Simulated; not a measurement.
# CoH: one candidate structure, part 2 of 3

Aim: relax CoH from this start, tungsten carbide type (P-6m2, No. 187), and see where it ends.

DFT PBE, scalar-relativistic, plane waves, PAW.

### 3 Coarse relaxation

Input file input.yaml:

```yaml
crystal:
  lattice:
    - [2.4158820597, 0.0, 0.0]
    - [-1.2079410298, 2.0922152362, 0.0]
    - [0.0, 0.0, 2.3563271723]
  atoms:
    - { symbol: Co, position: [0.0, 0.0, 0.0], spin: 0.87 }
    - { symbol: H, position: [0.6666666667, 0.3333333333, 0.5] }
basis:
  ecutwfc: 420
kpoints:
  mp_grid: { grid: [12, 12, 8] }
hamiltonian:
  xc: pbe
scf:
  occupations: { method: gaussian, width: 0.1 }
  lower_state_search: "off"
output:
  forces: true
  stress: true
  eigenvalues: true
  populations: true
magnetization:
  spin_polarized: true
relax:
  adjacent_minimum: "off"
  f_tol: 0.04
  max_steps: 70
  cell: { stress_tol: 0.4 }
```

Command:

```
dft run input.yaml --threads 1 --pin off --max-ram 2560MiB --backend cpu --events-out ev --progress --plain --runs-dir out
```

The program printed:

```text
Warning: RAYON_NUM_THREADS=1 ignored (pool sized by the plan → 1); use --threads N
Engine: dft, x86_64-unknown-linux-gnu
Pseudopotentials: kind: paw
Pseudopotential: Co, paw, valence charge 17, recommended cutoff 420 eV (normal), Co.paw
Pseudopotential: H, paw, valence charge 1, recommended cutoff 420 eV (normal), H.paw
Functional definition: PBE
  parameter kappa = 0.804
  parameter beta = 0.06672455060314922
  exchange = pbe_x(kappa = kappa, mu = beta*pi^2/3)
  correlation = pbe_c(beta = beta)
Crystal: 2 atoms, lattice volume = 11.910 Å³
Basis set: ecut = 420 eV, 229 PW (Γ), exchange–correlation on 36×36×32 points (8 copies of the dense FFT grid, shifted against one another)
Bands: 14, of which v1, the nominal top of the filled ones, is band 9 counted from 1 (8 counted from 0)
Symmetry: 12 space group operations
Space group: P-6m2 (ITA 187), of the structure as read, at distance tolerance 2.3e-5 Å
Magnetic group: BNS 187.209 (UNI 1439), of the structure as read, at distance tolerance 2.3e-5 Å
k-points: 95 of 1152 (time reversal used)
Non-local potential: Co, projectors of the file, l = 0: 3, l = 1: 2, l = 2: 3, l = 3: 1
Non-local potential: H, projectors of the file, l = 0: 2, l = 1: 1
PAW form: soft (Blöchl's): semilocal exchange-correlation on the pseudo side does not see the compensation charge
PAW one-centre angular grid: Co, 590 points (default); XC on 64 Gauss nodes
PAW one-centre angular grid: H, 110 points (default); XC on 64 Gauss nodes
Initial density: superposition of atomic densities (chi_scale 0.1, normalization cell)
Starting moments: Σ|m| = 0.87 μB on 1 of 2 sites
Initial wavefunctions: pseudopotential atomic-orbital guess
Functional: x = pbe(κ = 0.804, μ = 0.2195149727645171), c = pbe(β = 0.06672455060314922)
iter 1 solved again at ethr=4.77e-4 eV; its pass at ethr=3.10e-3 eV (dr2=8.58e-2 eV) is discarded
SCF iter   1: F=—  HF=-5141.373015 eV  |F-HF|=—  |Δ(HF+E_count)|=         —  Δρ=2.30e-2 (↑2.27e-2 ↓2.30e-2)  dr2=8.58e-2  dr2_m=9.91e-3  M=0.751 μB ∫|m|=0.764 μB  β_m=0.30  ethr=4.77e-4  ⟨swp⟩=1.0  Hψ=16529  notcnv=0
preconditioner: auto → none  [metal: Δε(μ)=0.015 eV  Ē_g=14.386 eV  σ=0.100 eV  W_gap=0.08  n_scr=2 (ndim 8)  ℏωp=34.0 eV  f_vac=0.000  D(μ)=1.67/eV (n_scr^D=20)  sad-step TF]
SCF iter   2: F=—  HF=-5141.359312 eV  |F-HF|=—  |Δ(HF+E_count)|=   1.37e-2  Δρ=1.67e-2 (↑1.61e-2 ↓1.67e-2)  dr2=4.87e-2  dr2_m=7.58e-3  M=0.774 μB ∫|m|=0.790 μB  β_m=1.00  ethr=4.77e-4  ⟨swp⟩=1.8  Hψ=2983  notcnv=0
SCF iter   3: F=—  HF=-5141.348189 eV  |F-HF|=—  |Δ(HF+E_count)|=   1.11e-2  Δρ=9.98e-3 (↑9.98e-3 ↓6.97e-3)  dr2=5.07e-3  dr2_m=5.62e-3  M=0.809 μB ∫|m|=0.838 μB  β_m=1.00  ethr=2.71e-4  ⟨swp⟩=2.0  Hψ=4473  notcnv=0
SCF iter   4: F=—  HF=-5141.346370 eV  |F-HF|=—  |Δ(HF+E_count)|=   1.82e-3  Δρ=9.86e-4 (↑9.86e-4 ↓9.70e-4)  dr2=1.22e-4  dr2_m=3.13e-5  M=0.806 μB ∫|m|=0.839 μB  β_m=1.00  ethr=2.82e-5  ⟨swp⟩=1.1  Hψ=3313  notcnv=0
SCF iter   5: F=—  HF=-5141.349665 eV  |F-HF|=—  |Δ(HF+E_count)|=   3.29e-3  Δρ=1.97e-3 (↑1.97e-3 ↓8.63e-4)  dr2=1.83e-4  dr2_m=1.36e-4  M=0.812 μB ∫|m|=0.847 μB  β_m=1.00  ethr=6.75e-7  ⟨swp⟩=2.0  Hψ=4394  notcnv=0
SCF iter   6: F=—  HF=-5141.351055 eV  |F-HF|=—  |Δ(HF+E_count)|=   1.39e-3  Δρ=8.54e-4 (↑8.54e-4 ↓7.44e-4)  dr2=1.08e-5  dr2_m=5.71e-5  M=0.816 μB ∫|m|=0.852 μB  β_m=1.00  ethr=6.75e-7  ⟨swp⟩=2.0  Hψ=4308  notcnv=0
SCF iter   7: F=—  HF=-5141.352018 eV  |F-HF|=—  |Δ(HF+E_count)|=   9.63e-4  Δρ=8.87e-4 (↑6.24e-4 ↓8.87e-4)  dr2=8.51e-6  dr2_m=5.98e-5  M=0.820 μB ∫|m|=0.857 μB  β_m=1.00  ethr=5.98e-8  ⟨swp⟩=2.0  Hψ=4411  notcnv=0
SCF iter   8: F=—  HF=-5141.352569 eV  |F-HF|=—  |Δ(HF+E_count)|=   5.51e-4  Δρ=6.81e-4 (↑6.49e-4 ↓6.81e-4)  dr2=1.04e-6  dr2_m=4.72e-5  M=0.823 μB ∫|m|=0.861 μB  β_m=1.00  ethr=4.73e-8  ⟨swp⟩=2.0  Hψ=4325  notcnv=0
SCF iter   9: F=—  HF=-5141.352913 eV  |F-HF|=—  |Δ(HF+E_count)|=   3.44e-4  Δρ=5.47e-4 (↑5.47e-4 ↓5.40e-4)  dr2=6.30e-7  dr2_m=3.15e-5  M=0.826 μB ∫|m|=0.865 μB  β_m=0.30  ethr=5.80e-9  ⟨swp⟩=2.0  Hψ=4349  notcnv=0
Mixer restart at iter 9: flushing history
spin-set hold released at iteration 9 (site moments contracting): the magnetisation degrees of freedom join the quasi-Newton model from the next iteration; the mixer history was flushed
SCF iter  10: F=—  HF=-5141.353195 eV  |F-HF|=—  |Δ(HF+E_count)|=   2.81e-4  Δρ=8.35e-4 (↑8.35e-4 ↓8.09e-4)  dr2=1.67e-6  dr2_m=7.19e-5  M=0.829 μB ∫|m|=0.868 μB  β_m=0.45  ethr=3.50e-9  ⟨swp⟩=2.0  Hψ=4362  notcnv=0
SCF iter  11: F=—  HF=-5141.353535 eV  |F-HF|=—  |Δ(HF+E_count)|=   3.41e-4  Δρ=8.99e-4 (↑8.77e-4 ↓8.99e-4)  dr2=3.62e-7  dr2_m=8.56e-5  M=0.836 μB ∫|m|=0.877 μB  β_m=0.82  ethr=3.50e-9  ⟨swp⟩=3.0  Hψ=5794  notcnv=0
SCF iter  12: F=—  HF=-5141.353577 eV  |F-HF|=—  |Δ(HF+E_count)|=   4.18e-5  Δρ=5.17e-4 (↑5.17e-4 ↓2.14e-4)  dr2=1.13e-5  dr2_m=1.09e-5  M=0.843 μB ∫|m|=0.885 μB  β_m=0.73  ethr=2.01e-9  ⟨swp⟩=2.7  Hψ=4985  notcnv=0
SCF iter  13: F=—  HF=-5141.353579 eV  |F-HF|=—  |Δ(HF+E_count)|=   2.39e-6  Δρ=3.13e-4 (↑3.13e-4 ↓2.60e-4)  dr2=2.12e-5  dr2_m=1.57e-7  M=0.844 μB ∫|m|=0.886 μB  β_m=0.50  ethr=2.01e-9  ⟨swp⟩=3.1  Hψ=5112  notcnv=0
SCF iter  14: F=—  HF=-5141.353575 eV  |F-HF|=—  |Δ(HF+E_count)|=   4.52e-6  Δρ=4.97e-5 (↑4.97e-5 ↓4.10e-5)  dr2=9.50e-8  dr2_m=1.59e-7  M=0.844 μB ∫|m|=0.887 μB  β_m=0.52  ethr=2.01e-9  ⟨swp⟩=2.1  Hψ=4418  notcnv=0
iter 15 did not close the SCF: its close was put off for a magnetic moment that had not settled (scf_convergence_deferred on its scf_iter line)
SCF iter  15: F=-5141.353575 eV  HF=-5141.353575 eV  |F-HF|=2.31e-8  |Δ(HF+E_count)|=   9.36e-8  Δρ=1.93e-5 (↑9.56e-6 ↓1.93e-5)  dr2=6.18e-9  dr2_m=1.81e-8  M=0.844 μB ∫|m|=0.887 μB  β_m=0.76  ethr=5.28e-10  ⟨swp⟩=5.1  Hψ=10274  notcnv=0
iter 16 did not close the SCF: its close was put off until two iterations running show no level that it waits for move by more than its bar (scf_convergence_deferred on its scf_iter line)
SCF iter  16: F=-5141.353575 eV  HF=-5141.353575 eV  |F-HF|=3.09e-10  |Δ(HF+E_count)|=   3.39e-8  Δρ=2.16e-6 (↑1.13e-6 ↓2.16e-6)  dr2=6.30e-11  dr2_m=2.55e-10  M=0.844 μB ∫|m|=0.887 μB  β_m=0.88  ethr=3.43e-11  ⟨swp⟩=1.6  Hψ=7816  notcnv=0
SCF iter  17: F=-5141.353575 eV  HF=-5141.353575 eV  |F-HF|=2.73e-12  |Δ(HF+E_count)|=  4.88e-10  Δρ=2.35e-7 (↑1.71e-7 ↓2.35e-7)  dr2=5.72e-13  dr2_m=4.16e-12  M=0.844 μB ∫|m|=0.887 μB  ethr=1.00e-12  ⟨swp⟩=1.0  Hψ=7725  notcnv=0
SCF 1 converged in 17 iterations: F = -5141.353575 eV  dr2 = 5.72e-13
relax step   1: F+E_penalty+E_count = -5141.35357486 eV  Δ(F+E_penalty+E_count) = +0.000e0 eV  max|allowed force component| = 1.894e-17 eV/Å  Δτ_max = 0.0000 Å  P = +28.572 GPa  Ω = 11.910 Å³  (17 SCF iters, dr2 threshold 1.00e-7 eV, accepted)
Crystal: 2 atoms, lattice volume = 12.625 Å³
Basis set: ecut = 420 eV, 231 PW (Γ), exchange–correlation on 36×36×32 points (8 copies of the dense FFT grid, shifted against one another)
Initial density: handed on by an earlier stage of this run
Starting moments: Σ|m| = 0.87 μB on 1 of 2 sites; this step starts from the density that it was given
Initial wavefunctions: those handed on with the density
iter 1 solved again at ethr=4.44e-5 eV; its pass at ethr=3.10e-3 eV (dr2=7.99e-3 eV) is discarded
SCF iter   1: F=—  HF=-5141.444025 eV  |F-HF|=—  |Δ(HF+E_count)|=         —  Δρ=1.05e-2 (↑1.05e-2 ↓3.62e-3)  dr2=8.28e-3  dr2_m=4.29e-3  M=0.890 μB ∫|m|=0.938 μB  β_m=0.30  ethr=4.44e-5  ⟨swp⟩=1.0  Hψ=17540  notcnv=0
preconditioner: auto → none  [metal: Δε(μ)=0.018 eV  Ē_g=13.805 eV  σ=0.100 eV  W_gap=0.10  n_scr=2 (ndim 8)  ℏωp=33.0 eV  f_vac=0.000  D(μ)=1.90/eV (n_scr^D=28)]
SCF iter   2: F=—  HF=-5141.442813 eV  |F-HF|=—  |Δ(HF+E_count)|=   1.21e-3  Δρ=6.60e-3 (↑2.80e-3 ↓6.60e-3)  dr2=1.49e-3  dr2_m=2.15e-3  M=0.890 μB ∫|m|=0.939 μB  β_m=0.34  ethr=4.44e-5  ⟨swp⟩=2.2  Hψ=3632  notcnv=0
SCF iter   3: F=—  HF=-5141.442782 eV  |F-HF|=—  |Δ(HF+E_count)|=   3.08e-5  Δρ=4.93e-3 (↑4.93e-3 ↓3.61e-3)  dr2=3.96e-4  dr2_m=2.00e-3  M=0.897 μB ∫|m|=0.947 μB  β_m=0.22  ethr=8.27e-6  ⟨swp⟩=2.0  Hψ=3505  notcnv=0
SCF iter   4: F=—  HF=-5141.443025 eV  |F-HF|=—  |Δ(HF+E_count)|=   2.43e-4  Δρ=3.64e-3 (↑3.07e-3 ↓3.64e-3)  dr2=7.38e-5  dr2_m=1.26e-3  M=0.907 μB ∫|m|=0.957 μB  β_m=0.20  ethr=2.20e-6  ⟨swp⟩=1.7  Hψ=3093  notcnv=0
SCF iter   5: F=—  HF=-5141.443312 eV  |F-HF|=—  |Δ(HF+E_count)|=   2.87e-4  Δρ=2.14e-3 (↑2.14e-3 ↓1.87e-3)  dr2=1.33e-5  dr2_m=4.58e-4  M=0.922 μB ∫|m|=0.975 μB  β_m=0.50  ethr=4.10e-7  ⟨swp⟩=2.3  Hψ=4275  notcnv=0
SCF iter   6: F=—  HF=-5141.443464 eV  |F-HF|=—  |Δ(HF+E_count)|=   1.52e-4  Δρ=5.43e-4 (↑5.43e-4 ↓7.74e-5)  dr2=2.68e-5  dr2_m=6.87e-6  M=0.945 μB ∫|m|=1.002 μB  β_m=0.70  ethr=7.40e-8  ⟨swp⟩=2.1  Hψ=4174  notcnv=0
SCF iter   7: F=—  HF=-5141.443470 eV  |F-HF|=—  |Δ(HF+E_count)|=   6.07e-6  Δρ=3.27e-4 (↑3.27e-4 ↓8.96e-5)  dr2=1.15e-5  dr2_m=1.90e-6  M=0.947 μB ∫|m|=1.003 μB  β_m=0.80  ethr=7.40e-8  ⟨swp⟩=2.0  Hψ=4312  notcnv=0
SCF iter   8: F=-5141.443469 eV  HF=-5141.443469 eV  |F-HF|=5.63e-8  |Δ(HF+E_count)|=   1.30e-6  Δρ=2.34e-5 (↑9.39e-6 ↓2.34e-5)  dr2=6.69e-8  dr2_m=1.07e-8  M=0.948 μB ∫|m|=1.005 μB  ethr=1.11e-9  ⟨swp⟩=3.6  Hψ=11169  notcnv=0
SCF 2 converged in 8 iterations: F = -5141.443469 eV  dr2 = 6.69e-8
relax step   2: F+E_penalty+E_count = -5141.44346851 eV  Δ(F+E_penalty+E_count) = -8.989e-2 eV  max|allowed force component| = 4.669e-17 eV/Å  Δτ_max = 0.0000 Å  P = +12.419 GPa  Ω = 12.625 Å³  energy of the carried Pulay correction = -1.520e-3 eV  (8 SCF iters, dr2 threshold 2.00e-7 eV, accepted)
Crystal: 2 atoms, lattice volume = 13.236 Å³
Basis set: ecut = 420 eV, 255 PW (Γ), exchange–correlation on 36×36×32 points (8 copies of the dense FFT grid, shifted against one another)
iter 1 solved again at ethr=3.04e-5 eV; its pass at ethr=3.10e-3 eV (dr2=5.48e-3 eV) is discarded
SCF iter   1: F=—  HF=-5141.469211 eV  |F-HF|=—  |Δ(HF+E_count)|=         —  Δρ=9.23e-3 (↑9.23e-3 ↓3.14e-3)  dr2=5.73e-3  dr2_m=3.67e-3  M=0.993 μB ∫|m|=1.054 μB  β_m=0.30  ethr=3.04e-5  ⟨swp⟩=1.0  Hψ=17399  notcnv=0
preconditioner: auto → none  [metal: Δε(μ)=0.005 eV  Ē_g=13.281 eV  σ=0.100 eV  W_gap=0.03  n_scr=2 (ndim 8)  ℏωp=32.3 eV  f_vac=0.000  D(μ)=1.85/eV (n_scr^D=20)]
SCF iter   2: F=—  HF=-5141.468503 eV  |F-HF|=—  |Δ(HF+E_count)|=   7.08e-4  Δρ=6.06e-3 (↑2.89e-3 ↓6.06e-3)  dr2=9.69e-4  dr2_m=2.20e-3  M=0.995 μB ∫|m|=1.058 μB  β_m=0.35  ethr=3.04e-5  ⟨swp⟩=2.2  Hψ=3606  notcnv=0
SCF iter   3: F=—  HF=-5141.468508 eV  |F-HF|=—  |Δ(HF+E_count)|=   4.16e-6  Δρ=4.89e-3 (↑4.89e-3 ↓3.36e-3)  dr2=3.60e-4  dr2_m=1.98e-3  M=1.003 μB ∫|m|=1.066 μB  β_m=0.24  ethr=5.38e-6  ⟨swp⟩=2.4  Hψ=3853  notcnv=0
SCF iter   4: F=—  HF=-5141.468759 eV  |F-HF|=—  |Δ(HF+E_count)|=   2.52e-4  Δρ=3.51e-3 (↑2.94e-3 ↓3.51e-3)  dr2=6.31e-5  dr2_m=1.23e-3  M=1.014 μB ∫|m|=1.079 μB  β_m=0.24  ethr=2.00e-6  ⟨swp⟩=1.7  Hψ=3156  notcnv=0
SCF iter   5: F=—  HF=-5141.469065 eV  |F-HF|=—  |Δ(HF+E_count)|=   3.05e-4  Δρ=1.92e-3 (↑1.92e-3 ↓1.78e-3)  dr2=1.34e-5  dr2_m=4.07e-4  M=1.033 μB ∫|m|=1.100 μB  β_m=0.52  ethr=3.51e-7  ⟨swp⟩=2.1  Hψ=4191  notcnv=0
SCF iter   6: F=—  HF=-5141.469206 eV  |F-HF|=—  |Δ(HF+E_count)|=   1.41e-4  Δρ=5.57e-4 (↑5.57e-4 ↓1.73e-4)  dr2=2.37e-5  dr2_m=1.09e-5  M=1.060 μB ∫|m|=1.130 μB  β_m=0.76  ethr=7.44e-8  ⟨swp⟩=2.2  Hψ=4336  notcnv=0
SCF iter   7: F=—  HF=-5141.469215 eV  |F-HF|=—  |Δ(HF+E_count)|=   8.96e-6  Δρ=3.47e-4 (↑3.47e-4 ↓1.95e-4)  dr2=1.65e-5  dr2_m=2.67e-6  M=1.062 μB ∫|m|=1.133 μB  β_m=0.88  ethr=7.44e-8  ⟨swp⟩=2.0  Hψ=3904  notcnv=0
iter 8 did not close the SCF: its close was put off for a magnetic moment that had not settled (scf_convergence_deferred on its scf_iter line)
SCF iter   8: F=-5141.469213 eV  HF=-5141.469213 eV  |F-HF|=7.34e-8  |Δ(HF+E_count)|=   1.64e-6  Δρ=4.11e-5 (↑4.11e-5 ↓1.68e-5)  dr2=9.16e-8  dr2_m=3.08e-8  M=1.063 μB ∫|m|=1.134 μB  β_m=0.84  ethr=1.11e-9  ⟨swp⟩=3.8  Hψ=12748  notcnv=0
SCF iter   9: F=-5141.469213 eV  HF=-5141.469213 eV  |F-HF|=3.43e-8  |Δ(HF+E_count)|=   1.78e-8  Δρ=1.77e-5 (↑9.84e-6 ↓1.77e-5)  dr2=4.64e-8  dr2_m=5.39e-9  M=1.063 μB ∫|m|=1.134 μB  ethr=5.09e-10  ⟨swp⟩=2.0  Hψ=8062  notcnv=0
SCF 3 converged in 9 iterations: F = -5141.469213 eV  dr2 = 4.64e-8
relax step   3: F+E_penalty+E_count = -5141.46921344 eV  Δ(F+E_penalty+E_count) = -2.574e-2 eV  max|allowed force component| = 4.190e-17 eV/Å  Δτ_max = 0.0000 Å  P = +2.042 GPa  Ω = 13.236 Å³  energy of the carried Pulay correction = -2.747e-3 eV  (9 SCF iters, dr2 threshold 2.00e-7 eV, accepted)
[... 12 lines left out ...]
relax step   4: F+E_penalty+E_count = -5141.46993053 eV  Δ(F+E_penalty+E_count) = -7.171e-4 eV  max|allowed force component| = 6.543e-17 eV/Å  Δτ_max = 0.0000 Å  P = +0.353 GPa  Ω = 13.363 Å³  energy of the carried Pulay correction = -2.996e-3 eV  (8 SCF iters, dr2 threshold 2.00e-7 eV, accepted)
[... 10 lines left out ...]
relax step   5: F+E_penalty+E_count = -5141.46991854 eV  Δ(F+E_penalty+E_count) = +1.198e-5 eV  max|allowed force component| = 7.465e-17 eV/Å  Δτ_max = 0.0000 Å  P = +0.010 GPa  Ω = 13.391 Å³  energy of the carried Pulay correction = -3.050e-3 eV  (6 SCF iters, dr2 threshold 2.00e-7 eV, accepted)
[... 12 lines left out ...]
relax step   6: F+E_penalty+E_count = -5141.47536955 eV  Δ(F+E_penalty+E_count) = -5.451e-3 eV  max|allowed force component| = 7.009e-17 eV/Å  Δτ_max = 0.0000 Å  P = +0.755 GPa  Ω = 13.391 Å³  stress off target by 9.82e-1 GPa  SCF on the basis re-selected at this cell (its energy is not comparable with the rows above)  (7 SCF iters)
[... 13 lines left out ...]
relax step   7: F+E_penalty+E_count = -5141.47543022 eV  Δ(F+E_penalty+E_count) = -6.067e-5 eV  max|allowed force component| = 4.662e-17 eV/Å  Δτ_max = 0.0000 Å  P = +0.065 GPa  Ω = 13.451 Å³  energy of the carried Pulay correction = -1.102e-4 eV  (8 SCF iters, dr2 threshold 2.00e-7 eV, accepted)
iter 1 solved again at ethr=1.65e-9 eV; its pass at ethr=3.10e-3 eV (dr2=2.98e-7 eV) is discarded
SCF iter   1: F=—  HF=-5141.475564 eV  |F-HF|=—  |Δ(HF+E_count)|=         —  Δρ=1.92e-5 (↑1.72e-5 ↓1.92e-5)  dr2=1.99e-8  dr2_m=9.19e-10  M=1.138 μB ∫|m|=1.216 μB  β_m=0.30  ethr=1.65e-9  ⟨swp⟩=4.0  Hψ=21341  notcnv=0
preconditioner: auto → none  [metal: Δε(μ)=0.033 eV  Ē_g=13.160 eV  σ=0.100 eV  W_gap=0.18  n_scr=2 (ndim 8)  ℏωp=32.0 eV  f_vac=0.000  D(μ)=1.75/eV (n_scr^D=20)]
SCF iter   2: F=—  HF=-5141.475564 eV  |F-HF|=—  |Δ(HF+E_count)|=   1.07e-7  Δρ=1.43e-5 (↑1.29e-5 ↓1.43e-5)  dr2=1.32e-8  dr2_m=4.36e-10  M=1.138 μB ∫|m|=1.216 μB  β_m=0.65  ethr=1.10e-10  ⟨swp⟩=1.0  Hψ=2660  notcnv=0
SCF iter   3: F=—  HF=-5141.475564 eV  |F-HF|=—  |Δ(HF+E_count)|=   1.91e-8  Δρ=1.59e-5 (↑1.59e-5 ↓1.12e-5)  dr2=5.65e-8  dr2_m=7.38e-10  M=1.138 μB ∫|m|=1.216 μB  β_m=0.43  ethr=7.32e-11  ⟨swp⟩=2.0  Hψ=4381  notcnv=0
SCF iter   4: F=-5141.475564 eV  HF=-5141.475564 eV  |F-HF|=3.64e-12  |Δ(HF+E_count)|=   1.12e-8  Δρ=1.64e-6 (↑1.64e-6 ↓1.03e-6)  dr2=5.44e-11  dr2_m=2.01e-10  M=1.138 μB ∫|m|=1.216 μB  ethr=7.11e-12  ⟨swp⟩=2.8  Hψ=9839  notcnv=0
SCF 8 converged in 4 iterations: F = -5141.475564 eV  dr2 = 5.44e-11
relax step   8: F+E_penalty+E_count = -5141.47556378 eV  Δ(F+E_penalty+E_count) = -1.336e-4 eV  max|allowed force component| = 5.616e-17 eV/Å  Δτ_max = 0.0000 Å  P = +0.054 GPa  Ω = 13.451 Å³  stress off target by 6.99e-2 GPa  SCF on the basis re-selected at this cell (its energy is not comparable with the rows above)  (4 SCF iters)
basis re-selected at this cell: Δ(F+E_penalty+E_count) = -1.336e-4 eV, ΔP = -0.011 GPa vs the last step (what re-selecting the basis moved, of the pressure what is left beyond the Pulay correction that the steps carried, after the strain that the cell walked since its last selection, with what the two solves' SCF thresholds leave and, on support functions, any second-order correction that the steps lacked; it is no measure of the basis error at this ecutwfc). This SCF's stress stands 6.99e-2 GPa from its target on what of the cell is left free (relax.cell.stress_tol is 4.00e-1 GPa) and its largest allowed force component is 5.62e-17 eV/Å (relax.f_tol is 4.00e-2 eV/Å): within both
SCF converged after 4 iterations
Magnetization: 1.1376 μB (9.5688 up, 8.4312 down)
Absolute magnetization: 1.2163 μB (∫|ρ↑−ρ↓|, with the PAW one-centre terms)
Spin contamination: 0.0095 ħ² per cell (⟨S²⟩ above its minimum at these occupations)
Per-site moments (μB) at R_I (Å): [(1.10110823479164, 0.7853739161978683), (-0.015508889306735208, 0.7853739161978683)]
Free energy (F): -5141.475564 eV
Harris-Foulkes:  -5141.475564 eV  (|F-HF|=3.64e-12)
Internal energy: -5141.466796 eV  (E = F + TS)
E sigma→0 (E₀):  -5141.471180 eV
Entropy (-TS):   -0.008768 eV (-4.384 meV/atom)
Fermi energy:    16.160457 eV
--- Per-component energies (eV) ---
  E_band       = -277.505393
  E_kinetic    = 467.807269
  E_local      = -3108.411280  (includes V_loc(G=0)·N_el)
  E_nonlocal   = 460.242225
  E_hartree    = 1306.851330
  E_xc         = -167.756302
  E_vxc        = -216.585963  (∫ρ·V_xc dr)
  E_paw        = -1518.511860  (= ΣΔE_a)
  E_vpaw       = -494.259096  (= ΣTr[D̂ρ^β])
  E_aug_tail   = -0.000836  (compensation charges beyond the density's cutoff)
  E_ewald      = -2581.687342
  E_smearing   = -0.008768  (= −TS)
  E_closure    = -0.000000  (closes the sum)
  Σ components = -5141.475564   (vs F -5141.475564, Δ=0.00e0)
--- Forces (eV/Å), atoms counted from 1 ---
  atom   1  Co     0.00000000    -0.00000000    -0.00000000
  atom   2  H     -0.00000000     0.00000000     0.00000000
  max |Σ_I F_I| component: 1.10e-16 eV/Å
--- Stress (GPa, compression-positive) ---
        0.046422       0.000000       0.000000
        0.000000       0.046422      -0.000000
        0.000000      -0.000000       0.069918
  P = ⅓ Tr σ = 0.0543 GPa (0.543 kbar)
--- Band table (eV; the first three rows and the last of 190) ---
  k-point 0 ↑: bands = ["-79.4061", "-42.5962", "-42.5962", "-42.5481", "4.3226", "12.3122", "13.8124", "13.8124", "15.4919", "15.4919", "28.3265", "29.9983", "36.1006", "38.1137"]
  k-point 1 ↑: bands = ["-79.4032", "-42.5940", "-42.5940", "-42.5762", "4.7082", "12.3968", "13.8500", "13.8500", "15.3590", "15.3590", "25.2397", "31.2499", "38.6181", "38.6181"]
  k-point 2 ↑: bands = ["-79.3961", "-42.6437", "-42.5888", "-42.5888", "5.8143", "12.4541", "13.9420", "13.9420", "15.0499", "15.0499", "21.5313", "32.2739", "39.6929", "39.6929"]
  k-point 94 ↓: bands = ["-77.9625", "-41.3847", "-41.3820", "-41.3740", "10.4717", "13.3747", "14.6268", "15.0004", "17.1866", "20.6879", "22.8424", "24.8898", "25.7266", "27.6598"]
--- Relaxed structure (6 steps of the walk, 6 accepted, 2 SCFs on fresh bases) ---
  F+E_penalty+E_count = -5141.47556378 eV   max|allowed force component| = 5.616e-17 eV/Å   (the final SCF, on the basis selected at the relaxed cell)
  cell:  # Å, volume = 13.4508 Å³
    - [2.5028089113519605, -2.990619706679046e-11, -3.9448876661321264e-18]
    - [-1.2514044556500807, 2.1674960980638263, 1.9724438330252416e-18]
    - [-3.8476406421253735e-18, 9.273499035343425e-34, 2.4794819852027867]
  atoms:
    - { symbol: Co, position: [-3.700743415524894e-17, -2.1478844349630097e-34, 8.056372784747771e-35] }
    - { symbol: H, position: [0.6666666666666665, 0.3333333333333333, 0.49999999999999994] }
--- Löwdin populations: 2 sites ---
  site symbol       q [e]    m [muB]
     0     Co     16.6368     1.1623
     1      H      1.2019    -0.0072
  spilling = 0.008960 (of n_electrons = 18.000000)
```

Run time: 22 s. Hardware: 1 thread of Intel Xeon 6975P-C (Granite Rapids), shared host; peak memory 0.34 GiB.

Step by step:

| step | E - E(step 1) (eV/cell) | largest force component (eV/Å) | pressure (GPa) | volume (Å³) |
| --- | --- | --- | --- | --- |
| 1 | 0.0000 | 0.0000 | 28.57 | 11.91 |
| 2 | -0.0899 | 0.0000 | 12.42 | 12.63 |
| 3 | -0.1156 | 0.0000 | 2.04 | 13.24 |
| 4 | -0.1164 | 0.0000 | 0.35 | 13.36 |
| 5 | -0.1163 | 0.0000 | 0.01 | 13.39 |
| 6 | -0.1218 | 0.0000 | 0.75 | 13.39 |
| 7 | -0.1219 | 0.0000 | 0.07 | 13.45 |
| 8 | -0.1220 | 0.0000 | 0.05 | 13.45 |

Step 1 is the start. Steps 6, 8 each repeat the geometry before them on a plane-wave basis chosen anew, so the energy can jump there without any move.

|  | before | after | change |
| --- | --- | --- | --- |
| a (Å) | 2.416 | 2.503 | +3.6 % |
| b (Å) | 2.416 | 2.503 | +3.6 % |
| c (Å) | 2.356 | 2.479 | +5.2 % |
| volume (Å³/atom) | 5.96 | 6.73 | +12.9 % |
| shortest distance (Å) | 1.826 | 1.904 | +4.3 % |
| space group (0.01 Å) | P-6m2 | P-6m2 | same |

Forces and stress were held to the start's 12 operations: a distortion of lower symmetry was not tested.

By site:

```
atom  moment in the atom's sphere (μB)  Löwdin electrons
 Co1                              1.10             16.64
  H2                             -0.02              1.20
```

The Löwdin counts miss 0.16 of the 18 electrons, which the atomic orbitals do not span, so they are no charges.

(Continued in part 3 of 3.)
